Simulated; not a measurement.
**Ta3WN2: one candidate of a structure search**

Where does this trial cell of Ta3WN2 go when cell and atoms are let free?

Method: DFT PBE, scalar-relativistic, plane waves, PAW.

1 further run of the same task is left out (it didn't finish).

### 1 The system as given

It takes space group P6/mmm (No. 191, hexagonal). The conventional cell has a = 6.382 Å, b = 6.382 Å, c = 5.370 Å, α = 90.00°, β = 90.00°, γ = 120.00°. Ta (site symmetry -6m2) is surrounded by 2 N at 2.69 Å. Around Ta (site symmetry 6/mmm) lie 2 W at 2.69 Å. W (site symmetry 6/mmm) has 2 Ta at 2.69 Å as nearest neighbours. N (site symmetry -6m2) has 2 Ta at 2.69 Å as nearest neighbours.

Coordinates:

```
Ta W N
1.0
     6.38237    0.00000    0.00000
    -3.19118    5.52729    0.00000
     0.00000    0.00000    5.37033
Ta W N
3 1 2
Direct
  0.33333 0.66667 0.50000
  0.66667 0.33333 0.50000
  0.00000 0.00000 0.50000
  0.00000 0.00000 0.00000
  0.33333 0.66667 0.00000
  0.66667 0.33333 0.00000
```

Recipe of the guess: random cell by space group and Wyckoff sites (P6/mmm, No. 191). Its size is a rough estimate.

### 2 A first look at the guess

Input file input.yaml:

```yaml
crystal:
  lattice:
    - [6.38236931, 0.0, 0.0]
    - [-3.19118465, 5.52729396, 0.0]
    - [0.0, 0.0, 5.3703309]
  atoms:
    - { symbol: Ta, position: [0.33333333, 0.66666667, 0.5] }
    - { symbol: Ta, position: [0.66666667, 0.33333333, 0.5] }
    - { symbol: Ta, position: [0.0, 0.0, 0.5] }
    - { symbol: W, position: [0.0, 0.0, 0.0] }
    - { symbol: "N", position: [0.33333333, 0.66666667, 0.0] }
    - { symbol: "N", position: [0.66666667, 0.33333333, 0.0] }
basis:
  ecutwfc: 420
kpoints:
  mp_grid: { grid: [3, 3, 4] }
hamiltonian:
  xc: pbe
scf:
  occupations: { method: gaussian, width: 0.1 }
  lower_state_search: "off"
output:
  forces: true
  stress: true
  eigenvalues: true
```

On the command line:

```
$ dft run input.yaml --threads 1 --pin off --max-ram 2560MiB --backend cpu --events-out ev --progress --plain --runs-dir out
```

Standard output, shortened:

```text
[...]
SCF converged after 9 iterations
Free energy (F): -40926.761820 eV
[...]
E sigma→0 (E₀):  -40926.725344 eV
Entropy (-TS):   -0.072954 eV (-12.159 meV/atom)
Fermi energy:    5.644347 eV
[...]
--- Forces (eV/Å), atoms counted from 1 ---
  atom   1  Ta    -0.00000000    -0.00000000     0.00000000
  atom   2  Ta     0.00000000     0.00000000     0.00000000
  atom   3  Ta     0.00000000    -0.00000000     0.00000000
  atom   4  W     -0.00000000    -0.00000000     0.00000000
  atom   5  N      0.00000000     0.00000000     0.00000000
  atom   6  N     -0.00000000    -0.00000000     0.00000000
[...]
--- Stress (GPa, compression-positive) ---
      -20.384778      -0.000000       0.000000
       -0.000000     -20.384778       0.000000
        0.000000       0.000000     -39.569508
  P = ⅓ Tr σ = -26.7797 GPa (-267.797 kbar)
--- Band table (eV; the first three rows and the last of 9) ---
[...]
```

Run time: 6.7 s. Hardware: 1 thread of Intel Xeon at 2.50GHz (Skylake/Cascade Lake), shared host; peak memory 0.46 GiB.

Read-out: pressure -26.8 GPa, largest force 0.00 eV/Å, gap on this mesh none (metal). A guess like this is first relaxed loosely on the coarse mesh.

### 3 Spin check on a coarse mesh

Edit input.yaml of step 2 so:

```diff
@@ -6,5 +6,5 @@
   atoms:
-    - { symbol: Ta, position: [0.33333333, 0.66666667, 0.5] }
-    - { symbol: Ta, position: [0.66666667, 0.33333333, 0.5] }
-    - { symbol: Ta, position: [0.0, 0.0, 0.5] }
+    - { symbol: Ta, position: [0.33333333, 0.66666667, 0.5], spin: 1.0 }
+    - { symbol: Ta, position: [0.66666667, 0.33333333, 0.5], spin: 1.0 }
+    - { symbol: Ta, position: [0.0, 0.0, 0.5], spin: 1.0 }
     - { symbol: W, position: [0.0, 0.0, 0.0] }
@@ -25 +25,4 @@
   eigenvalues: true
+  populations: true
+magnetization:
+  spin_polarized: true
```

On the command line:

```
$ dft run input.yaml --threads 1 --pin off --max-ram 2560MiB --backend cpu --events-out ev --progress --plain --runs-dir out
```

Standard output:

```text
Warning: RAYON_NUM_THREADS=1 ignored (pool sized by the plan → 1); use --threads N
Engine: dft, x86_64-unknown-linux-gnu
Pseudopotentials: kind: paw
Pseudopotential: Ta, paw, valence charge 13, recommended cutoff 420 eV (normal), Ta.paw
Pseudopotential: W, paw, valence charge 14, recommended cutoff 420 eV (normal), W.paw
Pseudopotential: N, paw, valence charge 5, recommended cutoff 420 eV (normal), N.paw
Functional definition: PBE
  parameter kappa = 0.804
  parameter beta = 0.06672455060314922
  exchange = pbe_x(kappa = kappa, mu = beta*pi^2/3)
  correlation = pbe_c(beta = beta)
Crystal: 6 atoms, lattice volume = 189.450 Å³
Basis set: ecut = 420 eV, 3701 PW (Γ), exchange–correlation on 90×90×72 points (8 copies of the dense FFT grid, shifted against one another)
Bands: 40, of which v1, the nominal top of the filled ones, is band 32 counted from 1 (31 counted from 0)
Symmetry: 24 space group operations
Space group: P6/mmm (ITA 191), of the structure as read, at distance tolerance 5.7e-5 Å
Magnetic group: BNS 191.233 (UNI 1463), of the structure as read, at distance tolerance 5.7e-5 Å
k-points: 9 of 36
Non-local potential: Ta, projectors of the file, l = 0: 3, l = 1: 2, l = 2: 2, l = 3: 1
Non-local potential: W, projectors of the file, l = 0: 3, l = 1: 2, l = 2: 2, l = 3: 1
Non-local potential: N, projectors of the file, l = 0: 2, l = 1: 2, l = 2: 1
PAW form: soft (Blöchl's): semilocal exchange-correlation on the pseudo side does not see the compensation charge
PAW one-centre angular grid: Ta, 590 points (default); XC on 64 Gauss nodes
PAW one-centre angular grid: W, 590 points (default); XC on 64 Gauss nodes
PAW one-centre angular grid: N, 110 points (default); XC on 64 Gauss nodes
Initial density: superposition of atomic densities (chi_scale 0.1, normalization cell, long waves kept (reshape's long-wave potential 0.12 eV rms))
Starting moments: Σ|m| = 3 μB on 3 of 6 sites
Initial wavefunctions: pseudopotential atomic-orbital guess
Functional: x = pbe(κ = 0.804, μ = 0.2195149727645171), c = pbe(β = 0.06672455060314922)
SCF iter   1: F=—  HF=-40935.557476 eV  |F-HF|=—  |Δ(HF+E_count)|=         —  Δρ=7.82e-2 (↑6.94e-2 ↓7.82e-2)  dr2=1.13e2  dr2_m=4.69e-1  M=1.821 μB ∫|m|=2.091 μB  β_m=0.30  ethr=3.10e-3  ⟨swp⟩=4.8  Hψ=2593  notcnv=0
preconditioner: auto → Kerker (q_TF=auto, 2.271 Å⁻¹)  [metal: Δε(μ)=0.032 eV  Ē_g=3.778 eV  σ=0.100 eV  W_gap=0.18  n_scr=26 (ndim 8)  ℏωp=15.0 eV  f_vac=0.000  D(μ)=7.49/eV (n_scr^D=70)]
spin=Collinear: Kerker preconditioning applied to the charge; magnetization (m = ρ↑ − ρ↓) channel mixes plain (no charge-response kernel on spin).
SCF iter   2: F=—  HF=-40928.394958 eV  |F-HF|=—  |Δ(HF+E_count)|=    7.16e0  Δρ=4.18e-2 (↑4.18e-2 ↓3.48e-2)  dr2=1.55e1  dr2_m=3.53e-1  M=1.536 μB ∫|m|=1.656 μB  β_m=0.30  ethr=3.10e-3  ⟨swp⟩=3.6  Hψ=1857  notcnv=0  defer=23
SCF iter   3: F=—  HF=-40927.314030 eV  |F-HF|=—  |Δ(HF+E_count)|=    1.08e0  Δρ=2.46e-2 (↑2.46e-2 ↓2.19e-2)  dr2=5.63e0  dr2_m=1.85e-1  M=1.182 μB ∫|m|=1.491 μB  β_m=0.30  ethr=3.10e-3  ⟨swp⟩=3.0  Hψ=1340  notcnv=0  defer=11
SCF iter   4: F=—  HF=-40927.034547 eV  |F-HF|=—  |Δ(HF+E_count)|=   2.79e-1  Δρ=1.66e-2 (↑1.66e-2 ↓1.45e-2)  dr2=2.47e0  dr2_m=9.68e-2  M=1.163 μB ∫|m|=1.452 μB  β_m=0.30  ethr=3.10e-3  ⟨swp⟩=2.1  Hψ=994  notcnv=0  defer=10
SCF iter   5: F=—  HF=-40926.798147 eV  |F-HF|=—  |Δ(HF+E_count)|=   2.36e-1  Δρ=1.19e-2 (↑1.19e-2 ↓1.14e-2)  dr2=1.62e0  dr2_m=5.42e-2  M=1.028 μB ∫|m|=1.430 μB  β_m=0.30  ethr=3.10e-3  ⟨swp⟩=3.1  Hψ=1312  notcnv=0  defer=16
SCF iter   6: F=—  HF=-40926.751070 eV  |F-HF|=—  |Δ(HF+E_count)|=   4.71e-2  Δρ=6.19e-3 (↑4.59e-3 ↓6.19e-3)  dr2=2.56e-1  dr2_m=2.92e-2  M=0.962 μB ∫|m|=1.402 μB  β_m=0.30  ethr=2.58e-3  ⟨swp⟩=1.3  Hψ=772  notcnv=0  defer=14
SCF iter   7: F=—  HF=-40926.769107 eV  |F-HF|=—  |Δ(HF+E_count)|=   1.80e-2  Δρ=6.31e-3 (↑6.31e-3 ↓6.00e-3)  dr2=5.97e-1  dr2_m=1.99e-2  M=0.846 μB ∫|m|=1.403 μB  β_m=0.30  ethr=4.07e-4  ⟨swp⟩=2.0  Hψ=943  notcnv=0  defer=14
Mixer restart at iter 7: flushing history
spin-set hold released at iteration 7 (site moments contracting): the magnetisation degrees of freedom join the quasi-Newton model from the next iteration; the mixer history was flushed
SCF iter   8: F=—  HF=-40926.786208 eV  |F-HF|=—  |Δ(HF+E_count)|=   1.71e-2  Δρ=6.81e-3 (↑6.03e-3 ↓6.81e-3)  dr2=1.01e0  dr2_m=1.03e-2  M=0.814 μB ∫|m|=1.341 μB  β_m=0.23  ethr=4.07e-4  ⟨swp⟩=2.0  Hψ=1042  notcnv=0  defer=14
SCF iter   9: F=—  HF=-40926.751708 eV  |F-HF|=—  |Δ(HF+E_count)|=   3.45e-2  Δρ=2.86e-3 (↑2.86e-3 ↓2.86e-3)  dr2=2.40e-2  dr2_m=1.20e-2  M=0.730 μB ∫|m|=1.388 μB  β_m=0.34  ethr=4.07e-4  ⟨swp⟩=1.6  Hψ=846  notcnv=0  defer=8
[... 29 lines left out ...]
SCF iter  39: F=—  HF=-40926.761685 eV  |F-HF|=—  |Δ(HF+E_count)|=   4.74e-6  Δρ=1.74e-4 (↑1.56e-4 ↓1.74e-4)  dr2=5.23e-6  dr2_m=4.70e-5  M=0.122 μB ∫|m|=0.245 μB  β_m=0.47  ethr=5.92e-9  ⟨swp⟩=2.0  Hψ=968  notcnv=0  defer=8
SCF iter  40: F=—  HF=-40926.761705 eV  |F-HF|=—  |Δ(HF+E_count)|=   1.99e-5  Δρ=1.57e-4 (↑1.43e-4 ↓1.57e-4)  dr2=1.04e-5  dr2_m=3.81e-5  M=0.120 μB ∫|m|=0.238 μB  β_m=0.12  ethr=5.92e-9  ⟨swp⟩=2.9  Hψ=1364  notcnv=0  defer=8
SCF iter  41: F=—  HF=-40926.761722 eV  |F-HF|=—  |Δ(HF+E_count)|=   1.70e-5  Δρ=1.53e-4 (↑1.53e-4 ↓1.38e-4)  dr2=4.16e-6  dr2_m=3.58e-5  M=0.114 μB ∫|m|=0.238 μB  β_m=1.00  ethr=5.92e-9  ⟨swp⟩=2.1  Hψ=1075  notcnv=0  defer=8
SCF iter  42: F=—  HF=-40926.761819 eV  |F-HF|=—  |Δ(HF+E_count)|=   9.72e-5  Δρ=1.88e-4 (↑1.84e-4 ↓1.88e-4)  dr2=6.14e-6  dr2_m=5.92e-5  M=0.077 μB ∫|m|=0.226 μB  β_m=1.00  ethr=5.92e-9  ⟨swp⟩=3.1  Hψ=1592  notcnv=0  defer=8
SCF iter  43: F=—  HF=-40926.761812 eV  |F-HF|=—  |Δ(HF+E_count)|=   7.44e-6  Δρ=1.81e-4 (↑1.50e-4 ↓1.81e-4)  dr2=2.32e-5  dr2_m=4.63e-5  M=0.084 μB ∫|m|=0.208 μB  β_m=1.00  ethr=5.92e-9  ⟨swp⟩=3.1  Hψ=1565  notcnv=0  defer=8
SCF iter  44: F=—  HF=-40926.761823 eV  |F-HF|=—  |Δ(HF+E_count)|=   1.15e-5  Δρ=1.79e-4 (↑1.55e-4 ↓1.79e-4)  dr2=1.05e-5  dr2_m=4.80e-5  M=0.075 μB ∫|m|=0.191 μB  β_m=1.00  ethr=5.92e-9  ⟨swp⟩=3.0  Hψ=1464  notcnv=0  defer=8
SCF iter  45: F=—  HF=-40926.761862 eV  |F-HF|=—  |Δ(HF+E_count)|=   3.85e-5  Δρ=2.06e-4 (↑1.84e-4 ↓2.06e-4)  dr2=1.21e-5  dr2_m=6.54e-5  M=0.058 μB ∫|m|=0.196 μB  β_m=0.54  ethr=5.92e-9  ⟨swp⟩=2.1  Hψ=1252  notcnv=0  defer=8
SCF iter  46: F=—  HF=-40926.761798 eV  |F-HF|=—  |Δ(HF+E_count)|=   6.31e-5  Δρ=1.34e-4 (↑1.22e-4 ↓1.34e-4)  dr2=4.66e-6  dr2_m=2.80e-5  M=0.083 μB ∫|m|=0.177 μB  ethr=5.92e-9  ⟨swp⟩=4.6  Hψ=2784  notcnv=0
Mixer restart at iter 46: flushing history
iteration 46: the SCF's residuals had fallen too slowly under its mixing. It goes on by minimising its free energy, and can end on another state than longer mixing would; under `scf.algorithm: density_mixing` no SCF does so, but by `scf.convergence.dm_fallback`
SCF iter  47: F=—  HF=-40927.131740 eV  |F-HF|=—  |Δ(HF+E_count)|=   3.70e-1  Δρ=1.18e-2 (↑1.18e-2 ↓3.45e-3)  dr2=8.50e-1  dr2_m=4.96e-2  M=-0.466 μB ∫|m|=3.372 μB  ethr=5.92e-9  ⟨swp⟩=7.7  Hψ=6285  notcnv=0
```

Wall time 2 min (1 thread of Intel Xeon at 2.50GHz (Skylake/Cascade Lake), shared host).

It was stopped at the time limit.

(Continued in part 2 of 3.)
